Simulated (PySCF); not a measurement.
**One shape, several levels: CH3AlF2Si (SMILES F[Si]1(F)[CH2][AlH]1)**

Aim: a comparison of 5 runs (HF/STO-3G, HF/3-21G, B3LYP/6-31G*, PBE0/def2-SVP, PBE/def2-TZVP) of CH3AlF2Si. 

The calculation is run with PySCF 2.14.0.

### Step 1. The molecule

The species is CH3AlF2Si (8 atoms), meant as a singlet with charge 0. As SMILES, `F[Si]1(F)[CH2][AlH]1`. The shape is that of a PBE0-D4/def2-TZVP optimisation.

Bond lengths: F1–Si2 1.597 Å, Si2–F3 1.594 Å, Si2–C4 1.856 Å, Si2–Al5 2.326 Å, C4–Al5 1.982 Å, C4–H6 1.090 Å, C4–H7 1.110 Å, Al5–H8 1.583 Å. Some angles: F1–Si2–F3 105.2°, F1–Si2–C4 113.0°, F1–Si2–Al5 117.6°, F3–Si2–C4 118.1°, F3–Si2–Al5 135.7°, C4–Si2–Al5 55.2°, Si2–C4–Al5 74.5°, Si2–Al5–C4 50.3°, Si2–C4–H6 128.6°, Si2–C4–H7 104.0°.

### Step 2. Energy and forces at HF/STO-3G (run 1)

The input, input.py:

```python
# F[Si]1(F)[CH2][AlH]1
from pyscf import gto, scf

system = gto.Mole()
system.atom = '''
F      0.968485    -2.418471     3.614857
Si     1.173142    -1.662581     0.699577
F      3.917591    -2.558500    -0.159115
C      0.251334     1.664660     0.078991
Al    -2.513903    -0.420842    -1.347564
H      0.365284     3.286234     1.343406
H      1.219818     2.132556    -1.721918
H     -5.207707    -0.130958    -2.613869
'''
system.charge = 0
system.verbose = 3
system.max_memory = 1860
system.unit = 'bohr'
system.basis = 'sto-3g'
system.build()

mf = scf.RHF(system)
mf.conv_tol = 1e-10
mf.kernel()
if not mf.converged:
    mf = mf.newton().run(mf.mo_coeff, mf.mo_occ)

energy = mf.e_tot
print('E(%s) = %.9f' % ('HF', energy))
grad = mf.nuc_grad_method().kernel()
mf.analyze()
```

The run is started by

```console
$ OMP_NUM_THREADS=1 python input.py
```

What it wrote:

```text
converged SCF energy = -759.784616476637
E(HF) = -759.784616477
--------------- RHF gradients ---------------
         x                y                z
0 F    -0.0021600923     0.0075446308    -0.0231389322
1 Si     0.0674570684    -0.0115394272     0.0355217425
2 F    -0.0228484287     0.0050688297     0.0053787057
3 C     0.0178003538     0.0005282009     0.0361922825
4 Al    -0.0227695063    -0.0101522208    -0.0226191226
5 H     0.0014534550     0.0066859547     0.0046603631
6 H     0.0016836200    -0.0042921099    -0.0179103150
7 H    -0.0406164700     0.0061561418    -0.0180847240
----------------------------------------------
**** MO energy ****
MO #1   energy= -67.9558319092442  occ= 2
MO #2   energy= -57.8012515992225  occ= 2
MO #3   energy= -25.7918517217619  occ= 2
MO #4   energy= -25.7841623398923  occ= 2
MO #5   energy= -10.8629517436315  occ= 2
MO #6   energy= -5.94930887389493  occ= 2
MO #7   energy= -4.73363197609395  occ= 2
MO #8   energy= -3.97446557619989  occ= 2
MO #9   energy= -3.97433281522533  occ= 2
MO #10  energy= -3.97243120702715  occ= 2
MO #11  energy= -2.96073420575385  occ= 2
MO #12  energy= -2.95973334610477  occ= 2
MO #13  energy= -2.95909673455622  occ= 2
MO #14  energy= -1.42057727283725  occ= 2
MO #15  energy= -1.39507291351757  occ= 2
MO #16  energy= -0.83004403817351  occ= 2
MO #17  energy= -0.586963828418915 occ= 2
MO #18  energy= -0.506746198035162 occ= 2
MO #19  energy= -0.477613413271366 occ= 2
MO #20  energy= -0.464278899371683 occ= 2
MO #21  energy= -0.444242026455667 occ= 2
MO #22  energy= -0.435847188849753 occ= 2
MO #23  energy= -0.403563589596567 occ= 2
MO #24  energy= -0.384744366522431 occ= 2
MO #25  energy= -0.37702391802132  occ= 2
MO #26  energy= -0.254324312957577 occ= 2
MO #27  energy= -0.176349047916923 occ= 2
MO #28  energy= 0.280888167012569  occ= 0
MO #29  energy= 0.296156930678931  occ= 0
MO #30  energy= 0.46495573096331   occ= 0
MO #31  energy= 0.557175366595734  occ= 0
MO #32  energy= 0.576189898051481  occ= 0
MO #33  energy= 0.629760067881012  occ= 0
MO #34  energy= 0.769028028126762  occ= 0
MO #35  energy= 0.816056083424097  occ= 0
MO #36  energy= 0.861286996772321  occ= 0
 ** Mulliken atomic charges  **
charge of    0F =     -0.29259
charge of    1Si =      0.61234
charge of    2F =     -0.28489
charge of    3C =     -0.44545
charge of    4Al =      0.62123
charge of    5H =     -0.00191
charge of    6H =     -0.01400
charge of    7H =     -0.19473
Dipole moment(X, Y, Z, Debye): -2.90696, -0.60955, -2.25300
```

Run time: 5.1 s. Hardware: 1 thread of Intel Xeon at 2.50GHz (Skylake/Cascade Lake), shared host; peak memory 0.12 GiB.

### Step 3. Energy and forces at HF/3-21G (run 2)

The input, job.py:

```python
from pyscf import gto, scf

mol = gto.Mole()
mol.atom = '''
F      0.968485    -2.418471     3.614857
Si     1.173142    -1.662581     0.699577
F      3.917591    -2.558500    -0.159115
C      0.251334     1.664660     0.078991
Al    -2.513903    -0.420842    -1.347564
H      0.365284     3.286234     1.343406
H      1.219818     2.132556    -1.721918
H     -5.207707    -0.130958    -2.613869
'''
mol.charge = 0
mol.unit = 'bohr'
mol.max_memory = 1860
mol.basis = '3-21g'
mol.verbose = 3
mol.build()

mf = scf.RHF(mol)
mf.conv_tol = 1e-10
mf.kernel()
if not mf.converged:
    mf = mf.newton().run(mf.mo_coeff, mf.mo_occ)

energy = mf.e_tot
print(f'total energy: {energy:.8f} hartree')
grad = mf.nuc_grad_method().kernel()
dip = mf.dip_moment()
pop, q = mf.mulliken_pop()
```

The run is started by

```console
$ OMP_NUM_THREADS=1 python job.py
```

What it wrote:

```text
converged SCF energy = -765.257604796284
total energy: -765.25760480 hartree
--------------- RHF gradients ---------------
         x                y                z
0 F    -0.0021535697     0.0102744989    -0.0253679337
1 Si     0.0173856285    -0.0086160066     0.0106743011
2 F    -0.0234380155     0.0095639440     0.0051520055
3 C    -0.0054339423    -0.0163999429     0.0063058914
4 Al     0.0131774084     0.0002539025     0.0030359602
5 H     0.0021166019     0.0081121308     0.0039431735
6 H    -0.0012907241    -0.0040746241    -0.0042145014
7 H    -0.0003633874     0.0008860975     0.0004711035
----------------------------------------------
Dipole moment(X, Y, Z, Debye): -2.67024,  1.19704, -2.06779
 ** Mulliken pop  **
pop of  0 F 1s            1.98465
pop of  0 F 2s            0.43853
pop of  0 F 3s            1.54351
pop of  0 F 2px           0.85853
pop of  0 F 2py           0.85555
pop of  0 F 2pz           0.75273
pop of  0 F 3px           1.05681
pop of  0 F 3py           1.05133
pop of  0 F 3pz           0.97289
pop of  1 Si 1s           1.99844
pop of  1 Si 2s           1.97188
pop of  1 Si 3s           0.66639
pop of  1 Si 4s           0.37351
pop of  1 Si 2px          1.95484
pop of  1 Si 2py          1.95637
pop of  1 Si 2pz          1.95361
pop of  1 Si 3px          0.44020
pop of  1 Si 3py          0.47374
pop of  1 Si 3pz          0.37588
pop of  1 Si 4px          0.18338
pop of  1 Si 4py          0.14432
pop of  1 Si 4pz          0.14414
pop of  2 F 1s            1.98467
pop of  2 F 2s            0.43950
pop of  2 F 3s            1.54110
pop of  2 F 2px           0.76560
pop of  2 F 2py           0.84989
pop of  2 F 2pz           0.84950
pop of  2 F 3px           0.97736
pop of  2 F 3py           1.04564
pop of  2 F 3pz           1.04945
pop of  3 C 1s            1.98825
pop of  3 C 2s            0.31661
pop of  3 C 3s            1.26792
pop of  3 C 2px           0.51019
pop of  3 C 2py           0.53280
pop of  3 C 2pz           0.49638
pop of  3 C 3px           0.83117
pop of  3 C 3py           0.71536
pop of  3 C 3pz           0.70203
pop of  4 Al 1s           1.99888
pop of  4 Al 2s           1.98311
pop of  4 Al 3s           0.65462
pop of  4 Al 4s           0.35642
pop of  4 Al 2px          1.96036
pop of  4 Al 2py          1.96238
pop of  4 Al 2pz          1.95541
pop of  4 Al 3px          0.49503
pop of  4 Al 3py          0.38814
pop of  4 Al 3pz          0.19027
pop of  4 Al 4px          0.17538
pop of  4 Al 4py          0.16864
pop of  4 Al 4pz          0.04089
pop of  5 H 1s            0.44214
pop of  5 H 2s            0.29318
pop of  6 H 1s            0.43440
pop of  6 H 2s            0.31106
pop of  7 H 1s            0.39374
pop of  7 H 2s            0.78130
 ** Mulliken atomic charges  **
charge of    0F =     -0.51453
charge of    1Si =      1.36330
charge of    2F =     -0.50272
charge of    3C =     -1.36071
charge of    4Al =      0.67047
charge of    5H =      0.26468
charge of    6H =      0.25454
charge of    7H =     -0.17503
```

Wall time 5.1 s (1 thread of Intel Xeon at 2.50GHz (Skylake/Cascade Lake), shared host); peak memory 0.13 GiB.

Runs 3 to 4 aren't shown in full; the table further down has their settings and results.

### Step 4. Energy and forces at PBE/def2-TZVP (run 5)

The input, input.xyz:

```xyz
8

F      0.512500    -1.279800     1.912900
Si     0.620800    -0.879800     0.370200
F      2.073100    -1.353900    -0.084200
C      0.133000     0.880900     0.041800
Al    -1.330300    -0.222700    -0.713100
H      0.193300     1.739000     0.710900
H      0.645500     1.128500    -0.911200
H     -2.755800    -0.069300    -1.383200
```

The input, input.py:

```python
# F[Si]1(F)[CH2][AlH]1
from pyscf import gto, dft

mol = gto.M(
    atom='input.xyz',
    basis='def2-tzvp',
    max_memory=1860,
    verbose=4,
    spin=0,
)

mf = dft.RKS(mol)
mf.xc = 'pbe'
mf.grids.level = 5
mf.conv_tol = 1e-10
mf.kernel()
if not mf.converged:
    mf = mf.newton().run(mf.mo_coeff, mf.mo_occ)

etot = mf.e_tot
print('E = %.10f Eh' % etot)
grad = mf.nuc_grad_method().kernel()
mf.analyze()
```

The run is started by

```console
$ OMP_NUM_THREADS=1 python input.py
```

What it wrote:

```text
PySCF version 2.14.0

[... 108 lines left out ...]
MO #1   energy= -65.4508716958296  occ= 2
[... 22 lines left out ...]
MO #24  energy= -0.350952780816871 occ= 2
[... 22 lines left out ...]
MO #47  energy= 0.228419219955512  occ= 0
[... 22 lines left out ...]
MO #70  energy= 0.709171400740433  occ= 0
[... 22 lines left out ...]
MO #93  energy= 1.22291703780237   occ= 0
[... 22 lines left out ...]
MO #116 energy= 2.18678886087828   occ= 0
[... 22 lines left out ...]
MO #139 energy= 3.27318288552088   occ= 0
[... 22 lines left out ...]
MO #162 energy= 6.78338020729987   occ= 0
[... 22 lines left out ...]
MO #185 energy= 56.5190149497036   occ= 0
[... 196 lines left out ...]
Dipole moment(X, Y, Z, Debye): -1.78238,  1.48746, -1.32581
```

Run time: 4.2 min. Hardware: 1 thread of Intel Xeon at 2.50GHz (Skylake/Cascade Lake), shared host; peak memory 2.6 GiB.

### Step 5. The series

```
run                               level  Cartesian functions  integration grid  energy (Eh)  dipole moment (D)  HOMO energy (eV)  LUMO energy (eV)  wall time
  1                           HF/STO-3G                   no                 –  -759.784616               3.73             -4.80              7.64      5.1 s
  2                            HF/3-21G                   no                 –  -765.257605               3.58             -9.01              0.48      5.1 s
  3  B3LYP/6-31G* (Cartesian functions)                  yes                 5  -771.583223               2.54             -6.23             -2.24       72 s
  4                       PBE0/def2-SVP                   no                 5  -770.749919               2.78             -6.51             -2.17       71 s
  5                       PBE/def2-TZVP                   no                 5  -771.191725               2.67             -5.49             -2.95    4.2 min
```

### Step 6. Results

```
                       quantity          value
            run 5: total energy  -771.19173 Eh
           run 5: dipole moment         2.67 D
             run 5: HOMO energy       -5.49 eV
             run 5: LUMO energy       -2.95 eV
           run 5: HOMO–LUMO gap        2.54 eV
run 5: largest force on an atom     0.707 eV/Å
```

What this shows: The dipole moment (its size) runs from 2.54 D (B3LYP/6-31G*) to 3.73 D (HF/STO-3G). The two ends differ in method and basis. The HOMO–LUMO gap runs from 2.54 eV (PBE/def2-TZVP) to 12.44 eV (HF/STO-3G). Totals of different functionals can't be ranked against each other. In run 1 the basis is minimal, so the values are rough. All runs together took 6.8 min, the longest 4.2 min.
